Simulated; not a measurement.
# Re: a trial structure relaxed, part 2 of 2

Where does Re go from the start given, alpha-gallium type (Cmce, No. 64)?

DFT PBEsol, scalar-relativistic, plane waves, PAW. The steps go on from the part before.

## (4) Full relaxation

File input.yaml:

```yaml
crystal:
  lattice:
    - [1.9435661655, -4.2722980132, 0.0]
    - [1.9435661655, 4.2722980132, 0.0]
    - [0.0, 0.0, 3.9734734458]
  atoms:
    - { symbol: Re, position: [0.1427862801, 0.8572137199, 0.0439694989] }
    - { symbol: Re, position: [0.6427862801, 0.3572137199, 0.4560305011] }
    - { symbol: Re, position: [0.8572137199, 0.1427862801, 0.9560305011] }
    - { symbol: Re, position: [0.3572137199, 0.6427862801, 0.5439694989] }
basis:
  ecutwfc: 420
kpoints:
  mp_grid: { grid: [14, 14, 12] }
hamiltonian:
  xc: pbesol
scf:
  occupations: { method: gaussian, width: 0.1 }
output:
  forces: true
  stress: true
  eigenvalues: true
relax:
  adjacent_minimum: "off"
  f_tol: 0.01
  max_steps: 80
  cell: { stress_tol: 0.05 }
```

Log:

```text
Warning: RAYON_NUM_THREADS=1 ignored (pool sized by the plan → 1); use --threads N
Engine: dft, x86_64-unknown-linux-gnu
Pseudopotentials: kind: paw
Pseudopotential: Re, paw, valence charge 15, recommended cutoff 420 eV (normal), Re.paw
Functional definition: PBEsol
  exchange = pbesol_x
  correlation = pbesol_c
Crystal: 4 atoms, lattice volume = 65.987 Å³
Basis set: ecut = 420 eV, 1301 PW (Γ), exchange–correlation on 64×64×54 points (8 copies of the dense FFT grid, shifted against one another)
Bands: 36, of which v1, the nominal top of the filled ones, is band 30 counted from 1 (29 counted from 0)
Symmetry: 8 space group operations
Space group: Cmce (ITA 64), of the structure as read, at distance tolerance 4.0e-5 Å
k-points: 399 of 2352
Non-local potential: Re, projectors of the file, l = 0: 3, l = 1: 2, l = 2: 2, l = 3: 1
PAW form: soft (Blöchl's): semilocal exchange-correlation on the pseudo side does not see the compensation charge
PAW frozen core: Re, regenerated for the run's functional, and the local potential with it (the file was generated under x = pbe(κ = 0.804, μ = 0.2195149727645171), c = pbe(β = 0.06672455060314922))
PAW one-centre angular grid: Re, 590 points (default); XC on 64 Gauss nodes
Initial density: superposition of atomic densities (neutral atoms: chi_scale 0, normalization atom), corrected by the library's trained network
Initial wavefunctions: pseudopotential atomic-orbital guess
Functional: x = pbesol(κ = 0.804, μ = 0.12345679012345678), c = pbesol(β = 0.046)
SCF iter   1: F=—  HF=-42945.649883 eV  |F-HF|=—  |Δ(HF+E_count)|=         —  Δρ=1.06e-2  dr2=2.77e-2  ethr=1.77e-3  ⟨swp⟩=5.0  Hψ=50498  notcnv=0
preconditioner: auto → Kerker (q_TF=auto, 2.685 Å⁻¹)  [metal: Δε(μ)=0.003 eV  Ē_g=5.027 eV  σ=0.100 eV  W_gap=0.02  n_scr=20 (ndim 8)  ℏωp=24.2 eV  f_vac=0.000  D(μ)=3.77/eV (n_scr^D=36)]
SCF iter   2: F=—  HF=-42945.647016 eV  |F-HF|=—  |Δ(HF+E_count)|=   2.87e-3  Δρ=5.84e-3  dr2=8.45e-3  ethr=4.61e-5  ⟨swp⟩=1.8  Hψ=18297  notcnv=0
SCF iter   3: F=—  HF=-42945.646141 eV  |F-HF|=—  |Δ(HF+E_count)|=   8.75e-4  Δρ=5.36e-4  dr2=8.32e-5  ethr=1.41e-5  ⟨swp⟩=2.6  Hψ=24109  notcnv=0
SCF iter   4: F=—  HF=-42945.646147 eV  |F-HF|=—  |Δ(HF+E_count)|=   6.37e-6  Δρ=6.54e-5  dr2=1.71e-6  ethr=1.39e-7  ⟨swp⟩=2.2  Hψ=23351  notcnv=0
iter 5 did not close the SCF: its close was put off for the readings that it lacked (scf_convergence_deferred on its scf_iter line)
SCF iter   5: F=-42945.646147 eV  HF=-42945.646147 eV  |F-HF|=1.20e-9  |Δ(HF+E_count)|=   1.95e-7  Δρ=1.46e-5  dr2=8.34e-8  ethr=2.84e-9  ⟨swp⟩=1.4  Hψ=16812  notcnv=0
SCF iter   6: F=-42945.646147 eV  HF=-42945.646147 eV  |F-HF|=1.38e-10  |Δ(HF+E_count)|=   7.32e-9  Δρ=2.07e-6  dr2=1.97e-9  ethr=1.39e-10  ⟨swp⟩=4.3  Hψ=50973  notcnv=0
SCF 1 converged in 6 iterations: F = -42945.646147 eV  dr2 = 1.97e-9
relax step   1: F+E_penalty+E_count = -42945.64614735 eV  Δ(F+E_penalty+E_count) = +0.000e0 eV  max|allowed force component| = 1.270e-1 eV/Å  Δτ_max = 0.0000 Å  P = +0.048 GPa  Ω = 65.987 Å³  (6 SCF iters, dr2 threshold 1.00e-7 eV, accepted)
Crystal: 4 atoms, lattice volume = 65.532 Å³
Basis set: ecut = 420 eV, 1281 PW (Γ), exchange–correlation on 64×64×54 points (8 copies of the dense FFT grid, shifted against one another)
Initial density: handed on by an earlier stage of this run
Initial wavefunctions: those handed on with the density
iter 1 solved again at ethr=3.87e-6 eV; its pass at ethr=3.10e-3 eV (dr2=2.32e-3 eV) is discarded
SCF iter   1: F=—  HF=-42945.647308 eV  |F-HF|=—  |Δ(HF+E_count)|=         —  Δρ=3.04e-3  dr2=2.36e-3  ethr=3.87e-6  ⟨swp⟩=2.0  Hψ=78430  notcnv=0
preconditioner: auto → Kerker (q_TF=auto, 2.688 Å⁻¹)  [metal: Δε(μ)=0.001 eV  Ē_g=5.037 eV  σ=0.100 eV  W_gap=0.01  n_scr=20 (ndim 8)  ℏωp=24.3 eV  f_vac=0.000  D(μ)=4.04/eV (n_scr^D=42)]
SCF iter   2: F=—  HF=-42945.646844 eV  |F-HF|=—  |Δ(HF+E_count)|=   4.64e-4  Δρ=1.68e-3  dr2=7.99e-4  ethr=3.87e-6  ⟨swp⟩=1.0  Hψ=14364  notcnv=0
SCF iter   3: F=—  HF=-42945.646628 eV  |F-HF|=—  |Δ(HF+E_count)|=   2.16e-4  Δρ=1.40e-4  dr2=8.00e-6  ethr=1.33e-6  ⟨swp⟩=2.3  Hψ=19308  notcnv=0
SCF iter   4: F=—  HF=-42945.646622 eV  |F-HF|=—  |Δ(HF+E_count)|=   5.71e-6  Δρ=1.66e-5  dr2=6.94e-8  ethr=1.33e-8  ⟨swp⟩=2.0  Hψ=20203  notcnv=0
iter 5 did not close the SCF: its close was put off for the readings that it lacked (scf_convergence_deferred on its scf_iter line)
SCF iter   5: F=-42945.646622 eV  HF=-42945.646622 eV  |F-HF|=9.31e-10  |Δ(HF+E_count)|=   3.57e-9  Δρ=3.24e-6  dr2=4.97e-9  ethr=1.16e-10  ⟨swp⟩=2.5  Hψ=25138  notcnv=0
SCF iter   6: F=-42945.646622 eV  HF=-42945.646622 eV  |F-HF|=7.28e-12  |Δ(HF+E_count)|=  4.00e-10  Δρ=5.83e-7  dr2=2.01e-10  ethr=8.29e-12  ⟨swp⟩=1.1  Hψ=35393  notcnv=0
SCF 2 converged in 6 iterations: F = -42945.646622 eV  dr2 = 2.01e-10
relax step   2: F+E_penalty+E_count = -42945.64662237 eV  Δ(F+E_penalty+E_count) = -4.750e-4 eV  max|allowed force component| = 8.945e-2 eV/Å  Δτ_max = 0.0158 Å  P = +0.599 GPa  Ω = 65.532 Å³  energy of the carried Pulay correction = +3.696e-4 eV  (6 SCF iters, dr2 threshold 4.00e-7 eV, accepted)
Crystal: 4 atoms, lattice volume = 65.864 Å³
Basis set: ecut = 420 eV, 1289 PW (Γ), exchange–correlation on 64×64×54 points (8 copies of the dense FFT grid, shifted against one another)
iter 1 solved again at ethr=7.47e-7 eV; its pass at ethr=3.10e-3 eV (dr2=4.48e-4 eV) is discarded
SCF iter   1: F=—  HF=-42945.649360 eV  |F-HF|=—  |Δ(HF+E_count)|=         —  Δρ=1.35e-3  dr2=4.37e-4  ethr=7.47e-7  ⟨swp⟩=2.0  Hψ=77760  notcnv=0
preconditioner: auto → Kerker (q_TF=auto, 2.686 Å⁻¹)  [metal: Δε(μ)=0.001 eV  Ē_g=5.022 eV  σ=0.100 eV  W_gap=0.01  n_scr=20 (ndim 8)  ℏωp=24.2 eV  f_vac=0.000  D(μ)=3.89/eV (n_scr^D=38)]
SCF iter   2: F=—  HF=-42945.649281 eV  |F-HF|=—  |Δ(HF+E_count)|=   7.93e-5  Δρ=7.43e-4  dr2=1.48e-4  ethr=7.29e-7  ⟨swp⟩=1.0  Hψ=14364  notcnv=0
SCF iter   3: F=—  HF=-42945.649238 eV  |F-HF|=—  |Δ(HF+E_count)|=   4.32e-5  Δρ=6.10e-5  dr2=1.71e-6  ethr=2.47e-7  ⟨swp⟩=2.4  Hψ=19734  notcnv=0
iter 4 did not close the SCF: its close was put off for the readings that it lacked (scf_convergence_deferred on its scf_iter line)
SCF iter   4: F=-42945.649237 eV  HF=-42945.649237 eV  |F-HF|=7.55e-9  |Δ(HF+E_count)|=   4.46e-7  Δρ=8.95e-6  dr2=3.35e-8  ethr=2.86e-9  ⟨swp⟩=2.0  Hψ=20170  notcnv=0
iter 5 did not close the SCF: its close was put off for the readings that it lacked (scf_convergence_deferred on its scf_iter line)
SCF iter   5: F=-42945.649237 eV  HF=-42945.649237 eV  |F-HF|=1.66e-9  |Δ(HF+E_count)|=   3.62e-9  Δρ=2.15e-6  dr2=4.31e-9  ethr=5.58e-11  ⟨swp⟩=2.0  Hψ=24127  notcnv=0
SCF iter   6: F=-42945.649237 eV  HF=-42945.649237 eV  |F-HF|=1.16e-10  |Δ(HF+E_count)|=  7.86e-10  Δρ=5.33e-7  dr2=2.35e-10  ethr=7.18e-12  ⟨swp⟩=1.1  Hψ=35346  notcnv=0
the search or the solves at the SCF's close seem to have found levels that the self-consistency loop had missed (the run counts 1). By its estimate they hold under 1e-12 electrons; where the run keeps them, the occupations were computed again with them
SCF 3 converged in 6 iterations: F = -42945.649237 eV  dr2 = 2.35e-10
relax step   3: F+E_penalty+E_count = -42945.64923720 eV  Δ(F+E_penalty+E_count) = -2.615e-3 eV  max|allowed force component| = 3.390e-3 eV/Å  Δτ_max = 0.0072 Å  P = -0.223 GPa  Ω = 65.864 Å³  energy of the carried Pulay correction = +1.001e-4 eV  (6 SCF iters, dr2 threshold 4.00e-7 eV, accepted)
[... 13 lines left out ...]
relax step   4: F+E_penalty+E_count = -42945.64935704 eV  Δ(F+E_penalty+E_count) = -1.198e-4 eV  max|allowed force component| = 6.051e-3 eV/Å  Δτ_max = 0.0004 Å  P = +0.010 GPa  Ω = 65.825 Å³  energy of the carried Pulay correction = +1.319e-4 eV  (6 SCF iters, dr2 threshold 4.00e-7 eV, accepted)
[... 13 lines left out ...]
relax step   5: F+E_penalty+E_count = -42945.64938832 eV  Δ(F+E_penalty+E_count) = -3.127e-5 eV  max|allowed force component| = 2.861e-3 eV/Å  Δτ_max = 0.0002 Å  P = +0.032 GPa  Ω = 65.822 Å³  energy of the carried Pulay correction = +1.343e-4 eV  (6 SCF iters, dr2 threshold 3.62e-8 eV, accepted)
[... 15 lines left out ...]
relax step   6: F+E_penalty+E_count = -42945.64938708 eV  Δ(F+E_penalty+E_count) = +1.239e-6 eV  max|allowed force component| = 1.585e-4 eV/Å  Δτ_max = 0.0001 Å  P = +0.000 GPa  Ω = 65.828 Å³  energy of the carried Pulay correction = +1.289e-4 eV  (7 SCF iters, dr2 threshold 1.03e-8 eV, accepted)
Initial wavefunctions: pseudopotential atomic-orbital guess (no wavefunctions were taken with the density)
iter 1 solved again at ethr=7.53e-8 eV; its pass at ethr=3.10e-3 eV (dr2=4.52e-5 eV) is discarded
SCF iter   1: F=—  HF=-42945.649269 eV  |F-HF|=—  |Δ(HF+E_count)|=         —  Δρ=2.12e-5  dr2=3.47e-8  ethr=7.53e-8  ⟨swp⟩=4.0  Hψ=88250  notcnv=0
SCF iter   2: F=—  HF=-42945.649263 eV  |F-HF|=—  |Δ(HF+E_count)|=   5.95e-6  Δρ=1.09e-5  dr2=8.78e-9  ethr=5.79e-11  ⟨swp⟩=2.2  Hψ=26499  notcnv=0
SCF iter   3: F=—  HF=-42945.649263 eV  |F-HF|=—  |Δ(HF+E_count)|=   4.47e-9  Δρ=5.98e-7  dr2=7.10e-11  ethr=1.46e-11  ⟨swp⟩=2.6  Hψ=26424  notcnv=0
iter 4 did not close the SCF: its close was put off for the readings that it lacked (scf_convergence_deferred on its scf_iter line)
SCF iter   4: F=-42945.649263 eV  HF=-42945.649263 eV  |F-HF|=2.91e-11  |Δ(HF+E_count)|=  2.18e-11  Δρ=5.60e-8  dr2=9.09e-13  ethr=1.00e-12  ⟨swp⟩=1.0  Hψ=14365  notcnv=0
iter 5 did not close the SCF: its close was put off for the readings that it lacked (scf_convergence_deferred on its scf_iter line)
SCF iter   5: F=-42945.649263 eV  HF=-42945.649263 eV  |F-HF|=2.91e-11  |Δ(HF+E_count)|=  2.91e-11  Δρ=1.28e-8  dr2=8.43e-14  ethr=1.00e-12  ⟨swp⟩=1.0  Hψ=14364  notcnv=0
iter 6 did not close the SCF: its close was put off for the readings that it lacked (scf_convergence_deferred on its scf_iter line)
SCF iter   6: F=-42945.649263 eV  HF=-42945.649263 eV  |F-HF|=7.28e-12  |Δ(HF+E_count)|=  2.18e-11  Δρ=2.39e-9  dr2=4.47e-15  ethr=1.00e-12  ⟨swp⟩=1.0  Hψ=14364  notcnv=0
iter 7 did not close the SCF: its close was put off for the readings that it lacked (scf_convergence_deferred on its scf_iter line)
SCF iter   7: F=-42945.649263 eV  HF=-42945.649263 eV  |F-HF|=3.64e-11  |Δ(HF+E_count)|=    0.00e0  Δρ=7.35e-10  dr2=6.22e-16  ethr=1.00e-12  ⟨swp⟩=1.0  Hψ=14364  notcnv=0
SCF iter   8: F=-42945.649263 eV  HF=-42945.649263 eV  |F-HF|=7.28e-12  |Δ(HF+E_count)|=  2.18e-11  Δρ=1.95e-10  dr2=2.04e-17  ethr=1.00e-12  ⟨swp⟩=1.2  Hψ=30434  notcnv=0
SCF 7 converged in 8 iterations: F = -42945.649263 eV  dr2 = 2.04e-17
relax step   7: F+E_penalty+E_count = -42945.64926313 eV  Δ(F+E_penalty+E_count) = +1.239e-4 eV  max|allowed force component| = 1.640e-4 eV/Å  Δτ_max = 0.0000 Å  P = -0.000 GPa  Ω = 65.828 Å³  stress off target by 4.36e-3 GPa  SCF on the basis re-selected at this cell (its energy is not comparable with the rows above)  (8 SCF iters)
basis re-selected at this cell: Δ(F+E_penalty+E_count) = +1.239e-4 eV, ΔP = -0.000 GPa vs the last step (what re-selecting the basis moved, of the pressure what is left beyond the Pulay correction that the steps carried, after the strain that the cell walked since its last selection, with what the two solves' SCF thresholds leave and, on support functions, any second-order correction that the steps lacked; it is no measure of the basis error at this ecutwfc). This SCF's stress stands 4.36e-3 GPa from its target on what of the cell is left free (relax.cell.stress_tol is 5.00e-2 GPa) and its largest allowed force component is 1.64e-4 eV/Å (relax.f_tol is 1.00e-2 eV/Å): within both
SCF converged after 8 iterations
Free energy (F): -42945.649263 eV
Harris-Foulkes:  -42945.649263 eV  (|F-HF|=7.28e-12)
Internal energy: -42945.629841 eV  (E = F + TS)
E sigma→0 (E₀):  -42945.639552 eV
Entropy (-TS):   -0.019422 eV (-4.856 meV/atom)
Fermi energy:    21.089460 eV
--- Per-component energies (eV) ---
  E_band       = -466.422569
  E_kinetic    = 2165.181007
  E_local      = -3788.200844  (includes V_loc(G=0)·N_el)
  E_nonlocal   = 210.000417
  E_hartree    = 1372.044063
  E_xc         = -1602.224046
  E_vxc        = -1212.704276  (∫ρ·V_xc dr)
  E_paw        = -34125.754513  (= ΣΔE_a)
  E_vpaw       = -584.786702  (= ΣTr[D̂ρ^β])
  E_aug_tail   = -0.000297  (compensation charges beyond the density's cutoff)
  E_ewald      = -7177.608674
  E_core_change = 0.933046  (= ΣΔE_core)
  E_smearing   = -0.019422  (= −TS)
  E_closure    = 0.000000  (closes the sum)
  Σ components = -42945.649263   (vs F -42945.649263, Δ=0.00e0)
--- Forces (eV/Å), atoms counted from 1 ---
  atom   1  Re     0.00000000    -0.00015098     0.00016400
  atom   2  Re     0.00000000    -0.00015098    -0.00016400
  atom   3  Re     0.00000000     0.00015098    -0.00016400
  atom   4  Re     0.00000000     0.00015098     0.00016400
  max |Σ_I F_I| component: 0.00e0 eV/Å
--- Stress (GPa, compression-positive) ---
        0.003612       0.000000       0.000000
        0.000000       0.000545       0.000000
        0.000000       0.000000      -0.004365
  P = ⅓ Tr σ = -0.0001 GPa (-0.001 kbar)
--- Band table (eV; the first three rows and the last of 399) ---
  k-point 0: bands = ["-58.8393", "-58.6764", "-58.6609", "-58.6017", "-21.4552", "-21.1962", "-21.1800", "-20.9651", "-20.8573", "-20.6362", "-20.4476", "-20.3477", "-20.2178", "-20.1472", "-20.1242", "-19.9621", "11.7794", "15.1986", "15.4419", "16.1202", "16.2224", "16.3264", "17.0277", "18.3997", "18.9988", "19.0252", "19.7675", "20.9593", "21.1439", "22.1628", "22.3212", "22.5240", "22.6477", "23.0168", "24.3692", "25.3686"]
  k-point 1: bands = ["-58.8371", "-58.6846", "-58.6545", "-58.6022", "-21.4495", "-21.1878", "-21.1813", "-20.9592", "-20.8574", "-20.6439", "-20.4552", "-20.3505", "-20.2237", "-20.1537", "-20.1202", "-19.9586", "11.8787", "15.2257", "15.5245", "16.1732", "16.2786", "16.3919", "17.0544", "18.4279", "19.0136", "19.0207", "19.7520", "20.9749", "21.1236", "21.4493", "22.1317", "22.4508", "22.5841", "23.6576", "24.3464", "25.2007"]
  k-point 2: bands = ["-58.8306", "-58.6992", "-58.6451", "-58.6034", "-21.4331", "-21.1873", "-21.1635", "-20.9405", "-20.8594", "-20.6638", "-20.4748", "-20.3570", "-20.2496", "-20.1727", "-20.1019", "-19.9505", "12.1715", "15.3119", "15.7372", "16.3403", "16.4417", "16.5787", "17.1306", "18.5069", "19.0040", "19.0551", "19.6977", "20.4599", "21.0217", "21.0717", "21.9087", "22.0359", "22.2748", "23.8323", "24.4887", "24.7015"]
  k-point 398: bands = ["-58.7411", "-58.7411", "-58.6486", "-58.6486", "-21.0451", "-21.0451", "-21.0181", "-21.0181", "-20.8147", "-20.8147", "-20.5213", "-20.5213", "-20.2590", "-20.2590", "-20.1588", "-20.1588", "15.9493", "15.9493", "16.5739", "16.5739", "16.8786", "16.8786", "16.9467", "16.9467", "18.3949", "18.3949", "18.5122", "18.5122", "21.1821", "21.1821", "21.6522", "21.6522", "22.5267", "22.5267", "23.2161", "23.2161"]
--- Relaxed structure (6 steps of the walk, 6 accepted, 1 SCFs on fresh bases) ---
  F+E_penalty+E_count = -42945.64926313 eV   max|allowed force component| = 1.640e-4 eV/Å   (the final SCF, on the basis selected at the relaxed cell)
  cell:  # Å, volume = 65.8282 Å³
    - [1.9497951466944394, -4.2736807068342735, 0.0]
    - [1.9497951466944394, 4.2736807068342735, 0.0]
    - [0.0, 0.0, 3.9499440287696204]
  atoms:
    - { symbol: Re, position: [0.14275612097278995, 0.8572438790272101, 0.041851386577156646] }
    - { symbol: Re, position: [0.6427561209727901, 0.35724387902721016, 0.4581486134228433] }
    - { symbol: Re, position: [0.8572438790272101, 0.14275612097278995, 0.9581486134228434] }
    - { symbol: Re, position: [0.35724387902721016, 0.6427561209727901, 0.5418513865771567] }
```

It took 2.5 min on 1 thread of an x86-64 CPU, shared host; peak memory 0.91 GiB.

Relaxation path:

```
step  energy from step 1 (eV/cell)  largest force component (eV/Å)  pressure (GPa)  volume (Å³)
   1                        0.0000                          0.1270            0.05        65.99
   2                       -0.0005                          0.0895            0.60        65.53
   3                       -0.0031                          0.0034           -0.22        65.86
   4                       -0.0032                          0.0061            0.01        65.82
   5                       -0.0032                          0.0029            0.03        65.82
   6                       -0.0032                          0.0002            0.00        65.83
   7                       -0.0031                          0.0002            0.00        65.83
```

Step 1 is the start. Step 7 repeats the geometry before it on a plane-wave basis chosen anew for that cell, so its energy need not be comparable with the rows above.

Lengths and angles in the start's conventional setting:

|  | before | after | change |
| --- | --- | --- | --- |
| a (Å) | 3.887 | 3.900 | +0.3 % |
| b (Å) | 8.545 | 8.547 | 0.0 % |
| c (Å) | 3.973 | 3.950 | -0.6 % |
| volume (Å³/atom) | 16.50 | 16.46 | -0.2 % |
| shortest distance (Å) | 2.465 | 2.463 | -0.1 % |
| space group (0.01 Å) | Cmce | Cmce | same |

Forces and stress were held to the start's 8 operations: a distortion of lower symmetry was not tested.

## (5) Results

This closing draws on all 2 parts. Changes of volume or cell count from the first structure of part 1.

| quantity | value |
| --- | --- |
| cell (conventional) | a = 3.900 Å, b = 8.547 Å, c = 3.950 Å, α = 90.00°, β = 90.00°, γ = 90.00° |
| space group | Cmce (No. 64) |
| volume | 16.46 Å³/atom |
| gap on the mesh | none (metal) |

What this shows: The space group stayed Cmce, and from the first guess the volume went from 15.60 to 16.46 Å³/atom. Spin-orbit coupling is left out for Re.
